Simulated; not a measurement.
# Alloy of Li2O and Li2S (16 of 32 O sites exchanged), 96 atoms, part 2 of 2

unnamed code, PAW. The steps go on from the part before.

### Step 3. HSE06 on the final geometry

The input, in.yaml:

```yaml
crystal:
  lattice:
    - [10.347485, 0.000000, 0.000000]
    - [0.000000, 10.347485, 0.000000]
    - [0.000000, 0.000000, 10.347485]
  atoms:
    - { symbol: Li, position: [0.355870, 0.129901, 0.112316] }
    - { symbol: Li, position: [0.378269, 0.121804, 0.647321] }
    - { symbol: Li, position: [0.434107, 0.646040, 0.102050] }
    - { symbol: Li, position: [0.343389, 0.649639, 0.602427] }
    - { symbol: Li, position: [0.888080, 0.104645, 0.097719] }
    - { symbol: Li, position: [0.913335, 0.125368, 0.626695] }
    - { symbol: Li, position: [0.918161, 0.626624, 0.128134] }
    - { symbol: Li, position: [0.807492, 0.727193, 0.755063] }
    - { symbol: Li, position: [0.149983, 0.385357, 0.103139] }
    - { symbol: Li, position: [0.069838, 0.357756, 0.613232] }
    - { symbol: Li, position: [0.155651, 0.914627, 0.141416] }
    - { symbol: Li, position: [0.168831, 0.791182, 0.689039] }
    - { symbol: Li, position: [0.748970, 0.249212, 0.228790] }
    - { symbol: Li, position: [0.594235, 0.360765, 0.636553] }
    - { symbol: Li, position: [0.652291, 0.787539, 0.179193] }
    - { symbol: Li, position: [0.621214, 0.896356, 0.616311] }
    - { symbol: Li, position: [0.164774, 0.106685, 0.325172] }
    - { symbol: Li, position: [0.168797, 0.190632, 0.811062] }
    - { symbol: Li, position: [0.135122, 0.641868, 0.448712] }
    - { symbol: Li, position: [0.079777, 0.650101, 0.893846] }
    - { symbol: Li, position: [0.619575, 0.109833, 0.398662] }
    - { symbol: Li, position: [0.596549, 0.134856, 0.865133] }
    - { symbol: Li, position: [0.605161, 0.637766, 0.358050] }
    - { symbol: Li, position: [0.598071, 0.615505, 0.898516] }
    - { symbol: Li, position: [0.119186, 0.146787, 0.052205] }
    - { symbol: Li, position: [0.134761, 0.068756, 0.617270] }
    - { symbol: Li, position: [0.159744, 0.608652, 0.139477] }
    - { symbol: Li, position: [0.007691, 0.605335, 0.653270] }
    - { symbol: Li, position: [0.603616, 0.096618, 0.094797] }
    - { symbol: Li, position: [0.605284, 0.126844, 0.628484] }
    - { symbol: Li, position: [0.609872, 0.422108, 0.096381] }
    - { symbol: Li, position: [0.604776, 0.630107, 0.623590] }
    - { symbol: Li, position: [0.356736, 0.367559, 0.351289] }
    - { symbol: Li, position: [0.340364, 0.382249, 0.890544] }
    - { symbol: Li, position: [0.319366, 0.839541, 0.330177] }
    - { symbol: Li, position: [0.374139, 0.922391, 0.865180] }
    - { symbol: Li, position: [0.909766, 0.383099, 0.381812] }
    - { symbol: Li, position: [0.833317, 0.298279, 0.761339] }
    - { symbol: Li, position: [0.885347, 0.888121, 0.393913] }
    - { symbol: Li, position: [0.920370, 0.879563, 0.881644] }
    - { symbol: Li, position: [0.373234, 0.397713, 0.112212] }
    - { symbol: Li, position: [0.358272, 0.364572, 0.637241] }
    - { symbol: Li, position: [0.409403, 0.907098, 0.123402] }
    - { symbol: Li, position: [0.375376, 0.893257, 0.584772] }
    - { symbol: Li, position: [0.907367, 0.389802, 0.103505] }
    - { symbol: Li, position: [0.817558, 0.497420, 0.544208] }
    - { symbol: Li, position: [0.909886, 0.883238, 0.116250] }
    - { symbol: Li, position: [0.922291, 0.881621, 0.628692] }
    - { symbol: Li, position: [0.388768, 0.088281, 0.376534] }
    - { symbol: Li, position: [0.373337, 0.144507, 0.881777] }
    - { symbol: Li, position: [0.367981, 0.607077, 0.321065] }
    - { symbol: Li, position: [0.361716, 0.617815, 0.873212] }
    - { symbol: Li, position: [0.910475, 0.112069, 0.394805] }
    - { symbol: Li, position: [0.927125, 0.123174, 0.873642] }
    - { symbol: Li, position: [0.904377, 0.626974, 0.382423] }
    - { symbol: Li, position: [0.852094, 0.533241, 0.935926] }
    - { symbol: Li, position: [0.134094, 0.413244, 0.359668] }
    - { symbol: Li, position: [0.059250, 0.387559, 0.874595] }
    - { symbol: Li, position: [0.116923, 0.883888, 0.448887] }
    - { symbol: Li, position: [0.142163, 0.945394, 0.884755] }
    - { symbol: Li, position: [0.620128, 0.383577, 0.377982] }
    - { symbol: Li, position: [0.573433, 0.373769, 0.868847] }
    - { symbol: Li, position: [0.567620, 0.877521, 0.383635] }
    - { symbol: Li, position: [0.612838, 0.899435, 0.906683] }
    - { symbol: O, position: [0.010250, 0.005933, 0.999777] }
    - { symbol: O, position: [0.996125, 0.999537, 0.510104] }
    - { symbol: O, position: [0.015368, 0.507690, 0.017317] }
    - { symbol: O, position: [0.001169, 0.505964, 0.486344] }
    - { symbol: O, position: [0.483732, 0.026300, 0.979969] }
    - { symbol: O, position: [0.506291, 0.009334, 0.509707] }
    - { symbol: O, position: [0.474548, 0.495579, 0.982060] }
    - { symbol: O, position: [0.249528, 0.255811, 0.985186] }
    - { symbol: O, position: [0.247799, 0.778596, 0.512433] }
    - { symbol: O, position: [0.286387, 0.002023, 0.240378] }
    - { symbol: O, position: [0.255029, 0.030249, 0.761114] }
    - { symbol: O, position: [0.260369, 0.483891, 0.233981] }
    - { symbol: O, position: [0.005141, 0.239807, 0.754203] }
    - { symbol: O, position: [0.998021, 0.765158, 0.752478] }
    - { symbol: O, position: [0.487970, 0.249061, 0.748392] }
    - { symbol: O, position: [0.485151, 0.750643, 0.257431] }
    - { symbol: S, position: [0.476150, 0.502527, 0.494088] }
    - { symbol: S, position: [0.239202, 0.234117, 0.496318] }
    - { symbol: S, position: [0.256357, 0.770070, 0.999798] }
    - { symbol: S, position: [0.752831, 0.261940, 0.988193] }
    - { symbol: S, position: [0.760855, 0.258581, 0.507155] }
    - { symbol: S, position: [0.768347, 0.742987, 0.993477] }
    - { symbol: S, position: [0.753504, 0.745759, 0.505416] }
    - { symbol: S, position: [0.209249, 0.509401, 0.741899] }
    - { symbol: S, position: [0.747636, 0.996035, 0.247088] }
    - { symbol: S, position: [0.760785, 0.007091, 0.757264] }
    - { symbol: S, position: [0.762028, 0.503347, 0.248935] }
    - { symbol: S, position: [0.738545, 0.501548, 0.751069] }
    - { symbol: S, position: [0.011345, 0.243715, 0.234024] }
    - { symbol: S, position: [0.039198, 0.763892, 0.269046] }
    - { symbol: S, position: [0.509063, 0.249603, 0.237093] }
    - { symbol: S, position: [0.488134, 0.765645, 0.750245] }
kpoints:
  mp_grid: { grid: [1, 1, 1] }
hamiltonian:
  xc: hse06
scf:
  occupations: { method: fermi_dirac, width: 0.01 }
output:
  forces: true
  eigenvalues: true
  populations: true
  eigenstates: { kpoints: [[0, 0, 0]], e_range: [-6.0, 6.0], localisation: true }
```

Launch:

```bash
$ dft run in.yaml --threads 7 --pin off --max-ram 13300MiB --runs-dir r --events-out ev --progress --plain
```

Output:

```text
Pseudopotentials: kind: paw
Functional definition: HSE06
  parameter a = 0.25
  parameter omega = 0.11/bohr
  exchange = pbe_x - a*pbe_x_sr(omega) + a*exact_x_sr(omega)
  correlation = pbe_c
Crystal: 96 atoms, lattice volume = 1107.910 Å³
Basis set: ecut = 420 eV, 21631 PW (Γ), exchange–correlation on 144×144×144 points (8 copies of the dense FFT grid, shifted against one another)
Bands: 288, of which v1, the nominal top of the filled ones, is band 192 counted from 1 (191 counted from 0)
Symmetry: 1 space group operations
Space group: P1 (ITA 1), of the structure as read, at distance tolerance 1.0e-4 Å
k-points: 1
Non-local potential: Li, projectors of the file, l = 0: 3, l = 1: 2, l = 2: 1
Non-local potential: O, projectors of the file, l = 0: 2, l = 1: 2, l = 2: 1
Non-local potential: S, projectors of the file, l = 0: 2, l = 1: 2, l = 2: 2
PAW form: soft (Blöchl's): semilocal exchange-correlation on the pseudo side does not see the compensation charge
PAW frozen core: O, regenerated for the run's functional, and the local potential with it (the file was generated under x = pbe(κ = 0.804, μ = 0.2195149727645171), c = pbe(β = 0.06672455060314922))
PAW frozen core: S, regenerated for the run's functional, and the local potential with it (the file was generated under x = pbe(κ = 0.804, μ = 0.2195149727645171), c = pbe(β = 0.06672455060314922))
PAW one-centre angular grid: Li, 110 points (default); XC on 96 Gauss nodes
PAW one-centre angular grid: O, 110 points (default); XC on 96 Gauss nodes
PAW one-centre angular grid: S, 110 points (default); XC on 64 Gauss nodes
Initial density: superposition of atomic densities (neutral atoms: chi_scale 0, normalization atom), corrected by the library's trained network
Initial wavefunctions: pseudopotential atomic-orbital guess
Functional: x = pbe(κ = 0.804, μ = 0.2195149727645171), c = pbe(β = 0.06672455060314922), warm-up for x = pbe(κ = 0.804, μ = 0.2195149727645171) + 0.25 (exact − pbe) at short range (hse, ω = 0.20786987370883472 Å⁻¹), c = pbe(β = 0.06672455060314922); HSE06 as pw.x's `hse` composes it (authors' and Libxc's form: `xc: wpbeh`)
SCF iter   1: F=—  HF=-36717.699004 eV  |F-HF|=—  |Δ(HF+E_count)|=         —  Δρ=1.13e-3  dr2=2.53e-2  ethr=1.77e-3  ⟨swp⟩=16.0  Hψ=1772  notcnv=0
preconditioner: auto → none  [insulator: Δε(μ)=3.308 eV  Ē_g=11.782 eV  σ=0.010 eV  W_gap=1.00  n_scr=250 (ndim 8)  ℏωp=17.8 eV  f_vac=0.000  D(μ)=0.00/eV (n_scr^D=0)]
SCF iter   2: F=—  HF=-36717.697955 eV  |F-HF|=—  |Δ(HF+E_count)|=   1.05e-3  Δρ=5.11e-4  dr2=3.74e-3  ethr=6.58e-6  ⟨swp⟩=9.0  Hψ=986  notcnv=0  defer=20
SCF iter   3: F=-36717.698836 eV  HF=-36717.699156 eV  |F-HF|=3.20e-4  |Δ(HF+E_count)|=   1.20e-3  Δρ=1.91e-4  dr2=9.18e-4  ethr=9.75e-7  ⟨swp⟩=6.0  Hψ=844  notcnv=0  defer=20
SCF 1 stopped early in 3 iterations: F = -36717.698836 eV  dr2 = 9.18e-4
Initial density: handed on by an earlier stage of this run
Initial wavefunctions: those handed on with the density
Functional: x = pbe(κ = 0.804, μ = 0.2195149727645171) + 0.25 (exact − pbe) at short range (hse, ω = 0.20786987370883472 Å⁻¹), c = pbe(β = 0.06672455060314922); HSE06 as pw.x's `hse` composes it (authors' and Libxc's form: `xc: wpbeh`)
[... 1 line left out ...]
Frozen-core exchange: fock
[... 10 lines left out ...]
SCF 2 stopped early in 8 iterations: F = -36730.149721 eV  dr2 = 4.19e-6
  Residual-converged pass: ⟨swp⟩=3.0  Hψ=672  notcnv=0  max |occ|·‖R‖ = 5.4e-6 eV (tolerance 6.7e-6 eV)  dr2=4.06e-6  dr2_onsite=8.96e-8  max |Δocc| = 0.0e0
[... from here the SCF cycle lines were not kept, up to the last twenty ...]
hybrid outer 1: dexx = +9.006e-2 eV, tail = 7.04e-5 eV
[... 1 line left out ...]
preconditioner: auto → none  [insulator: Δε(μ)=4.370 eV  Ē_g=11.858 eV  σ=0.010 eV  W_gap=1.00  n_scr=250 (ndim 8)  ℏωp=16.7 eV  f_vac=0.001  D(μ)=0.00/eV (n_scr^D=0)]
SCF iter   2: F=—  HF=-36730.149846 eV  |F-HF|=—  |Δ(HF+E_count)|=   8.96e-7  Δρ=7.16e-6  dr2=2.38e-7  ethr=1.40e-9  ⟨swp⟩=3.0  Hψ=588  notcnv=0
[... 49 lines left out ...]
  atom  20  Li     0.00428486    -0.00719442    -0.01402612
  atom  21  Li    -0.02024090    -0.02559054     0.02348252
  atom  22  Li    -0.03088482     0.00383940     0.00938725
  atom  23  Li    -0.01199713     0.04207609    -0.00884815
  atom  24  Li    -0.01850018    -0.02255000    -0.00323278
  atom  25  Li     0.01290702     0.00307289    -0.02202685
  atom  26  Li    -0.00198297     0.01612451    -0.00129511
  atom  27  Li     0.00125283    -0.03875509    -0.00180635
  atom  28  Li     0.02197061     0.01451278    -0.00258300
  atom  29  Li    -0.04447425     0.00523954    -0.03725493
  atom  30  Li    -0.03062176    -0.01751666    -0.00447353
  atom  31  Li    -0.01743109    -0.01234184    -0.02688534
  atom  32  Li     0.00339564     0.01122042     0.00170092
  atom  33  Li    -0.03127904     0.02795669    -0.02052312
  atom  34  Li     0.00198126    -0.01602011     0.04585801
  atom  35  Li     0.01724323     0.02934461    -0.01537153
  atom  36  Li     0.00050041     0.04558288     0.01431775
  atom  37  Li     0.01621682     0.04281472     0.03038038
  atom  38  Li     0.08420417    -0.01722016     0.00941987
  atom  39  Li     0.02497342     0.02193134     0.03206013
  atom  40  Li     0.01252831    -0.00828332    -0.01357917
  atom  41  Li    -0.03153939     0.01716764    -0.00883187
  atom  42  Li     0.00402868    -0.03176553    -0.00293446
  atom  43  Li    -0.05988007     0.03049459     0.00838563
  atom  44  Li     0.00542226    -0.02004753    -0.01169576
  atom  45  Li     0.01196131     0.03353105    -0.02552339
  atom  46  Li     0.05194133     0.00154633    -0.01545997
  atom  47  Li     0.00849274     0.01820711    -0.02762188
  atom  48  Li     0.00408313     0.00752883    -0.00132620
  atom  49  Li    -0.01723626    -0.01912017    -0.01341351
  atom  50  Li    -0.00834681    -0.02126586    -0.00750755
  atom  51  Li     0.01244401    -0.01262647    -0.04769117
  atom  52  Li     0.00504747    -0.00439581     0.01706295
  atom  53  Li     0.01280076    -0.03979306     0.03964734
  atom  54  Li     0.00019562     0.00225109    -0.02484849
  atom  55  Li     0.01096482    -0.03166137     0.01785013
  atom  56  Li     0.04104935     0.02376090     0.02904182
  atom  57  Li     0.01761376     0.00022552    -0.01144620
  atom  58  Li     0.01798319     0.00465026    -0.01089411
  atom  59  Li    -0.00608419    -0.02461454     0.02552882
  atom  60  Li     0.00865123     0.01732375     0.00738642
  atom  61  Li    -0.00167580    -0.01329227    -0.01526825
  atom  62  Li    -0.02545653    -0.01446101    -0.00531297
  atom  63  Li    -0.00554941     0.00065193     0.00052442
  atom  64  Li    -0.02765226     0.03225725    -0.02635121
  atom  65  O      0.01130209     0.03208609    -0.01910379
  atom  66  O      0.01469034    -0.01983472     0.02664083
  atom  67  O     -0.05611808    -0.02325522    -0.01214307
  atom  68  O     -0.00996531     0.02092235    -0.01478244
  atom  69  O      0.03512529    -0.00066046     0.00717141
  atom  70  O      0.00452854    -0.01310978    -0.02099058
  atom  71  O      0.02303689    -0.00444094     0.01840430
  atom  72  O     -0.01544061    -0.01665295    -0.01859367
  atom  73  O     -0.02646346     0.02847861     0.02183668
  atom  74  O     -0.01851655    -0.01080358     0.00082395
  atom  75  O     -0.03927513     0.01056264     0.00911519
  atom  76  O      0.00878625     0.02498032     0.01184115
  atom  77  O     -0.00600995     0.00394490     0.04415643
  atom  78  O      0.01940463     0.00507921    -0.03621510
  atom  79  O      0.01859370     0.01178400    -0.01103364
  atom  80  O      0.02182397    -0.03117885    -0.00243310
  atom  81  S      0.00840723     0.01840596    -0.00807101
  atom  82  S      0.01750529    -0.02292808     0.01014431
  atom  83  S      0.01062218    -0.01915458     0.00275246
  atom  84  S     -0.01972482    -0.00008944     0.02830001
  atom  85  S     -0.02703145    -0.01168680    -0.02742663
  atom  86  S     -0.00894918    -0.00096225     0.02691395
  atom  87  S     -0.02647931     0.00442135    -0.00429361
  atom  88  S      0.01240747    -0.00963080     0.02265600
  atom  89  S     -0.01519607    -0.01093689     0.00269509
  atom  90  S     -0.02978992    -0.01647022    -0.00916207
  atom  91  S     -0.00797394    -0.02205334     0.01279475
  atom  92  S      0.00117318     0.00746461     0.00098184
  atom  93  S     -0.00181486    -0.01315488    -0.00679098
  atom  94  S     -0.02505928    -0.00831525     0.00281519
  atom  95  S     -0.00847358     0.01999992     0.01270366
  atom  96  S      0.00499119    -0.01805441    -0.00799024
  max |Σ_I F_I| component: 6.55e-5 eV/Å
--- Band table (eV) ---
[... 1 line left out ...]
--- Löwdin populations: 96 sites ---
  site symbol       q [e]
     0     Li      2.2909
     1     Li      2.2939
[... 94 atoms left out ...]
  spilling = 0.012524 (of n_electrons = 384.000000)
```

Run time: 3 min. Hardware: 7 threads of Arm Neoverse-V2, shared host; peak memory 5.8 GiB.

Top filled level 2.480 eV, lowest empty level 6.850 eV: 4.37 eV apart at the Γ point alone.

The states next to the gap (eigenstates.tsv), from the top filled level:

| level (eV) | spin | filling | atoms sharing it | main element | its share | largest atom |
| --- | --- | --- | --- | --- | --- | --- |
| -0.32 | both | 2.00 | 23.7 | S | 0.70 | S86 (0.11) |
| -0.27 | both | 2.00 | 22.4 | S | 0.70 | S92 (0.11) |
| -0.11 | both | 2.00 | 16.4 | S | 0.75 | S87 (0.12) |
| -0.06 | both | 2.00 | 12.0 | S | 0.77 | S90 (0.19) |
| 0.00 | both | 2.00 | 14.1 | S | 0.75 | S87 (0.14) |
| 4.37 | both | 0.00 | 77.7 | Li | 0.79 | – |
| 4.48 | both | 0.00 | 73.3 | Li | 0.79 | – |
| 4.59 | both | 0.00 | 69.5 | Li | 0.78 | – |

The largest force by HSE06 is only 0.09 eV/Å (on Li38), so the positions lie close to this level's own in this cell.

### Step 4. What came out

What follows sums up all 2 parts. Changes of volume or cell count from the first structure of part 1.

```
             level                     time   k points  top filled to lowest empty (eV)
PBEsol, relaxation  6.3 min (7 CPU threads)  (¼, ¼, ¼)                             3.64
             HSE06    3 min (7 CPU threads)          Γ                             4.37
```

```
     quantity                                                                         value
   relaxation                                            33 recorded steps, 12.05 eV gained
largest shift                                                                 2.14 Å (Li31)
 relaxed cell  a = 10.347 Å, b = 10.347 Å, c = 10.347 Å, α = 90.00°, β = 90.00°, γ = 90.00°
   mean bonds                                                      Li–O 2.000, Li–S 2.432 Å
```

**In words.** The relaxation lowers the energy by 12.05 eV; the largest shift is 2.14 Å (Li31), while the volume changes by +3.3 %. The mean lengths of the listed bonds run from Li–O 2.00 Å to Li–S 2.43 Å. The relaxation ran on other k points, so part of any difference from the later rows can come from the mesh. With one k point the spacing samples only the states that fold onto it, so it can exceed the gap over the zone.
